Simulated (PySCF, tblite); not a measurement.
# C₃H₉AsSi: geometry, infrared bands and NMR shifts

Wanted: the infrared bands and NMR shifts of C₃H₉AsSi (`C[AsH][SiH]1CC1`), by calculation.

Computed with tblite 0.8.0 and PySCF 2.14.0, with density-fitted response routines of our own, on a single molecule in the gas phase. Atoms are numbered from 0 throughout.

### 1 The molecule as given

14 atoms, charge 0, multiplicity 1; geometry from: force field or distance geometry start.

Bonds of the start (Å): C0–As1 1.98, As1–Si2 2.32, Si2–C3 1.91, C3–C4 1.48, C4–Si2 1.90, C0–H5 1.11, C0–H6 1.12, C0–H7 1.11, As1–H8 1.58, Si2–H9 1.47, C3–H10 1.12, C3–H11 1.10, C4–H12 1.11, C4–H13 1.10.

### 2 Geometry optimisation with GFN2-xTB

What the job is given:

```
{"job": {"kind": "relax", "xc": "GFN2-xTB", "basis": "xTB"}, "charge": 0, "multiplicity": 1}
C      2.257100     0.352100    -0.177400
As     1.067600    -0.588400    -1.452200
Si    -0.583400    -0.907300     0.151000
C     -2.242800    -0.059300    -0.253200
C     -1.341700     0.783400     0.565200
H      2.347900    -0.230800     0.758000
H      1.820400     1.355000     0.050300
H      3.255700     0.490200    -0.631900
H      1.741200    -1.976000    -1.123400
H     -0.291100    -1.535700     1.444300
H     -3.110700    -0.477600     0.315500
H     -2.357200     0.247900    -1.300900
H     -0.909300     1.639000     0.006200
H     -1.654500     0.907000     1.611500
```

Command:

```
> OMP_NUM_THREADS=1 python probes_run.py task.json out
```

One launch serves the whole session: the jobs run in the order shown.

The log of the run:

```text
step      E/eV     max force
  0    -408.96886    1.529
  1    -409.08493    0.751
  2    -409.16441    0.800
  3    -409.20414    0.416
  4    -409.22794    0.402
  5    -409.24315    0.321
  6    -409.25213    0.299
  7    -409.26008    0.270
  8    -409.26781    0.327
  9    -409.27708    0.401
 10    -409.28685    0.358
 11    -409.29505    0.290
 12    -409.30026    0.203
 13    -409.30346    0.179
 14    -409.30604    0.130
 15    -409.30802    0.116
 16    -409.30964    0.144
 17    -409.31145    0.171
 18    -409.31382    0.183
 19    -409.31643    0.171
 20    -409.31848    0.145
 21    -409.31988    0.124
 22    -409.32124    0.116
 23    -409.32294    0.140
 24    -409.32480    0.145
 25    -409.32624    0.121
 26    -409.32704    0.071
 27    -409.32755    0.054
 28    -409.32802    0.053
 29    -409.32847    0.074
 30    -409.32896    0.079
 31    -409.32949    0.055
 32    -409.33004    0.070
 33    -409.33061    0.074
 34    -409.33117    0.064
 35    -409.33164    0.056
 36    -409.33194    0.046
 37    -409.33211    0.033
 38    -409.33226    0.035
 39    -409.33251    0.045
 40    -409.33299    0.086
 41    -409.33377    0.118
 42    -409.33470    0.109
 43    -409.33551    0.068
 44    -409.33615    0.056
 45    -409.33676    0.073
 46    -409.33745    0.086
 47    -409.33791    0.051
 48    -409.33813    0.029
 49    -409.33827    0.032
 50    -409.33842    0.042
 51    -409.33857    0.037
 52    -409.33867    0.020
 53    -409.33872    0.018
 54    -409.33877    0.023
 55    -409.33884    0.029
 56    -409.33894    0.027
 57    -409.33906    0.027
 58    -409.33916    0.027
 59    -409.33924    0.027
 60    -409.33931    0.025
 61    -409.33938    0.022
 62    -409.33947    0.033
 63    -409.33957    0.036
 64    -409.33967    0.034
 65    -409.33976    0.034
 66    -409.33987    0.029
 67    -409.34002    0.043
 68    -409.34022    0.046
 69    -409.34039    0.031
 70    -409.34047    0.023
 71    -409.34052    0.025
 72    -409.34059    0.026
 73    -409.34070    0.035
 74    -409.34085    0.042
 75    -409.34100    0.032
 76    -409.34109    0.025
 77    -409.34116    0.022
 78    -409.34122    0.025
 79    -409.34131    0.025
 80    -409.34141    0.028
 81    -409.34153    0.034
 82    -409.34171    0.050
 83    -409.34195    0.063
 84    -409.34225    0.057
 85    -409.34253    0.037
 86    -409.34273    0.039
 87    -409.34290    0.051
 88    -409.34312    0.050
 89    -409.34351    0.059
 90    -409.34407    0.093
 91    -409.34473    0.102
 92    -409.34539    0.065
 93    -409.34503    0.119
 94    -409.34619    0.040
 95    -409.34634    0.033
 96    -409.34654    0.036
 97    -409.34665    0.028
 98    -409.34684    0.025
 99    -409.34693    0.028
100    -409.34705    0.029
101    -409.34716    0.027
102    -409.34732    0.025
103    -409.34744    0.019
104    -409.34752    0.019
105    -409.34757    0.018
106    -409.34761    0.018
107    -409.34766    0.018
108    -409.34775    0.021
109    -409.34786    0.025
110    -409.34802    0.039
111    -409.34825    0.054
112    -409.34854    0.066
113    -409.34888    0.068
114    -409.34927    0.058
115    -409.34971    0.051
116    -409.35005    0.042
117    -409.35026    0.027
118    -409.35037    0.035
119    -409.35047    0.034
120    -409.35055    0.029
121    -409.35065    0.032
122    -409.35072    0.026
123    -409.35078    0.025
124    -409.35092    0.024
125    -409.35101    0.023
126    -409.35117    0.027
127    -409.35131    0.022
128    -409.35142    0.016
129    -409.35149    0.017
130    -409.35151    0.022
131    -409.35153    0.015
132    -409.35155    0.005
```

Along the way: (not every step is listed)

```csv
step,energy from step 0 (eV),largest force (eV/Å)
0,0.0000,1.5291
1,-0.1161,0.7508
2,-0.1955,0.7998
3,-0.2353,0.4157
4,-0.2591,0.4020
5,-0.2743,0.3209
6,-0.2833,0.2986
7,-0.2912,0.2704
8,-0.2989,0.3268
19,-0.3476,0.1710
30,-0.3601,0.0789
41,-0.3649,0.1175
52,-0.3698,0.0197
63,-0.3707,0.0359
74,-0.3720,0.0422
85,-0.3737,0.0371
96,-0.3777,0.0355
107,-0.3788,0.0184
118,-0.3815,0.0347
127,-0.3825,0.0224
128,-0.3826,0.0162
129,-0.3826,0.0170
130,-0.3827,0.0218
131,-0.3827,0.0149
132,-0.3827,0.0055
```

Distances of close pairs at the start and the end, largest changes first:

```csv
bond,before (Å),after (Å),change (Å)
As1–H8,1.577,1.508,-0.069
C3–C4,1.481,1.523,+0.043
C3–H10,1.119,1.079,-0.039
C4–H12,1.110,1.082,-0.028
C0–H6,1.117,1.090,-0.027
C4–H13,1.099,1.080,-0.019
Si2–C3,1.907,1.889,-0.018
C0–H5,1.106,1.089,-0.017
```

The final coordinates are the input of the step that follows.

### 3 Infrared spectrum with GFN2-xTB

What the job is given:

```
{"job": {"kind": "ir", "xc": "GFN2-xTB", "basis": "xTB"}, "charge": 0, "multiplicity": 1}
C      2.668310     0.157014    -0.149016
As     1.127834    -0.115435    -1.354843
Si    -0.449237    -0.440150     0.305276
C     -2.268145    -0.304400    -0.186506
C     -1.733984     0.930061     0.528668
H      2.708855    -0.591470     0.640771
H      2.599769     1.143798     0.308881
H      3.599526     0.115943    -0.714389
H      1.359777    -1.598330    -1.503456
H     -0.220969    -1.216212     1.532368
H     -3.017073    -0.867644     0.349034
H     -2.537289    -0.169120    -1.225391
H     -1.677337     1.830191    -0.069436
H     -2.160717     1.125281     1.500940
```

The log of the run:

```text
mode    cm-1     km/mol
  1      26.9      0.24
  2      94.8      1.88
  3     117.2      1.89
  4     166.1      0.04
  5     186.2      1.38
  6     362.0      2.88
  7     448.6     27.25
  8     564.7     50.23
  9     588.6    162.43
 10     650.3     46.57
 11     671.3     19.62
 12     693.4     42.05
 13     702.0      2.89
 14     740.8     18.00
 15     753.2     97.96
 16     822.9     34.83
 17     866.3     53.49
 18     892.8     83.46
 19    1010.4     29.24
 20    1051.9      2.63
 21    1093.3     41.56
 22    1167.2      0.06
 23    1317.0      2.66
 24    1433.7      0.08
 25    1454.7      0.07
 26    1462.0      1.00
 27    1469.1      3.53
 28    1872.1    735.08
 29    2177.8    362.89
 30    2978.3     41.33
 31    2985.3     39.12
 32    2987.3     10.46
 33    3039.1     19.26
 34    3051.3     31.25
 35    3070.7     15.64
 36    3086.0     67.43
```

Which atoms move in the most intense modes:

```csv
cm⁻¹,km/mol,atoms
565,50.2,"C0 63 %, As1 17 %"
589,162.4,H9 84 %
753,98.0,"H10 20 %, H11 18 %, H13 17 %, H12 15 %"
866,53.5,"H10 25 %, H13 24 %, H11 23 %, H12 22 %"
893,83.5,"H8 34 %, H6 27 %, C0 15 %, H5 13 %"
1872,735.1,H8 99 %
2178,362.9,H9 97 %
3086,67.4,"H10 50 %, H13 34 %"
```

### 4 NMR shieldings: PBE0/pcSseg-1

Settings changed since step 3:

```diff
@@ -1,2 +1,2 @@
-{"job": {"kind": "ir", "xc": "GFN2-xTB", "basis": "xTB"}, "charge": 0, "multiplicity": 1}
+{"job": {"kind": "nmr", "xc": "PBE0", "basis": "pcSseg-1"}, "charge": 0, "multiplicity": 1}
 C      2.668310     0.157014    -0.149016
```

Method: GIAO PBE0/pcSseg-1 NMR shielding, non-relativistic, gas phase.

The log of the run:

```text
coarse grid: 51536 points
cycle   1  E = -2644.2016680910  dE = -4.878e-01  |g| = 7.978e-01  |ddm| = 3.425e+00
cycle   2  E = -2644.1440442847  dE =  5.762e-02  |g| = 7.879e-01  |ddm| = 1.120e+00
cycle   3  E = -2644.2598443868  dE = -1.158e-01  |g| = 1.758e-01  |ddm| = 9.091e-01
cycle   4  E = -2644.2685840836  dE = -8.740e-03  |g| = 4.157e-02  |ddm| = 2.352e-01
cycle   5  E = -2644.2688883587  dE = -3.043e-04  |g| = 1.034e-02  |ddm| = 4.192e-02
cycle   6  E = -2644.2689168041  dE = -2.845e-05  |g| = 2.314e-03  |ddm| = 1.345e-02
cycle   7  E = -2644.2689182229  dE = -1.419e-06  |g| = 5.605e-04  |ddm| = 2.785e-03
final grid: 106976 points
cycle   8  E = -2644.2689797165  dE = -1.018e-08  |g| = 7.077e-04  |ddm| = 2.167e-03
cycle   9  E = -2644.2689796463  dE =  7.014e-08  |g| = 9.158e-04  |ddm| = 1.572e-03
cycle  10  E = -2644.2689798184  dE = -1.721e-07  |g| = 5.461e-05  |ddm| = 8.552e-04
cycle  11  E = -2644.2689798191  dE = -6.889e-10  |g| = 1.329e-05  |ddm| = 6.998e-05
converged SCF energy = -2644.2689798191

GIAO shielding tensors (ppm)
atom      isotropic    diamagn.    paramagn.     s11        s22        s33       span
  0 C      186.011     247.973     -61.961    175.925    187.046    195.063     19.138
  1 As    1787.671    2878.458   -1090.787   1647.630   1746.710   1968.674    321.044
  2 Si     485.223     882.187    -396.965    342.250    389.908    723.511    381.261
  3 C      189.193     255.773     -66.580    168.469    186.118    212.991     44.521
  4 C      188.558     254.909     -66.350    167.346    183.779    214.550     47.204
  5 H       30.154      29.815       0.339     23.638     28.432     38.392     14.754
  6 H       30.821      29.932       0.889     25.241     28.354     38.867     13.626
  7 H       30.609      27.827       2.782     24.284     27.200     40.343     16.059
  8 H       28.579      30.304      -1.725     21.128     24.409     40.201     19.073
  9 H       28.693      29.535      -0.842     22.036     25.866     38.178     16.142
 10 H       31.012      30.553       0.460     25.350     26.254     41.433     16.083
 11 H       31.145      31.499      -0.355     25.611     27.653     40.171     14.561
 12 H       31.147      31.995      -0.848     25.877     27.558     40.006     14.129
 13 H       31.054      31.074      -0.019     25.351     26.408     41.403     16.052
```

Run time: 26 s. Hardware: 1 thread of Arm Neoverse V1, shared host; peak memory 0.8 GiB.

Shifts follow as δ = σ(reference) − σ, with reference shieldings (ppm) from runs at the same level and on the same kind of geometry: 1H TMS 31.72, 13C TMS 186.9, 29Si TMS 349.2, 75As AsH3 1989. The references are single molecules in the gas phase. Shifts against hydride references such as AlH4− lie on their own scale. Atoms listed in one row are averaged.

```csv
atoms,environment,σ (ppm),δ (ppm)
C0,methyl carbon bonded to As,186.0,0.9
"C3, C4",three-membered-ring carbon,188.9,-2.0
H8,"hydrogen on an arsenic bonded to C, Si",28.58,3.14
H9,"hydrogen on a silicon bonded to 2 C, As, in a 3-membered ring",28.69,3.02
"H5, H6, H7",hydrogen on a methyl carbon bonded to As,30.53,1.19
"H10, H13",hydrogen on a three-membered-ring carbon,31.03,0.68
"H11, H12",hydrogen on a three-membered-ring carbon,31.15,0.57
As1,"arsenic bonded to C, Si, H",1788,201
Si2,"silicon bonded to 2 C, As, H, in a 3-membered ring",485.2,-136.1
```

The run also stored atomic charges by several schemes (e):

```csv
atoms,Mulliken,IAO,Hirshfeld,ESP fit
C0,-0.43,-0.60,-0.17,-0.19
As1,-0.25,0.15,0.10,-0.12
Si2,0.55,0.52,0.23,0.14
"C3, C4",-0.46,-0.51,-0.17,-0.35
```

Mayer bond orders: C0–As1 1.02, As1–Si2 0.96, Si2–C3 0.96, C3–C4 0.91, C4–Si2 0.95.

Ring of atoms Si2, C3, C4: NICS(0) -28.9, NICS(1) -8.3, NICS(1)zz -17.5 ppm (means of both faces).

In rings of three or four atoms NICS is ruled by the nearby σ bonds, so it says little on aromaticity.

### 5 Results

| quantity | value |
| --- | --- |
| strongest single infrared mode (GFN2-xTB) | 1872 cm⁻¹, 735 km/mol |
| zero-point energy (GFN2-xTB) | 65.8 kcal/mol |
| 13C shifts against TMS (PBE0/pcSseg-1, means over atoms taken as alike) | 0.9, -2.0 ppm |
| 1H shifts against TMS (PBE0/pcSseg-1, means over atoms taken as alike) | 3.14, 3.02, 1.19, 0.68, 0.57 ppm |
| 75As shifts against AsH3 (PBE0/pcSseg-1) | 201 ppm |
| 29Si shifts against TMS (PBE0/pcSseg-1) | -136.1 ppm |

Relaxing lowered the energy by 0.383 eV in 132 steps; the close pair that moved most is As1–H8, from 1.577 to 1.508 Å. No mode is imaginary among the 36: a minimum at this level. The strongest single mode, at 1872 cm⁻¹, moves mainly H8. GFN2-xTB is a fitted tight-binding method: band positions and strengths are rough. Its intensities can rank the bands wrongly. At PBE0/pcSseg-1: The largest span, 381 ppm, is at Si2, where the paramagnetic term is -397 ppm. Spin-orbit coupling is left out, which matters for shieldings and couplings at and beside the heavy atoms.
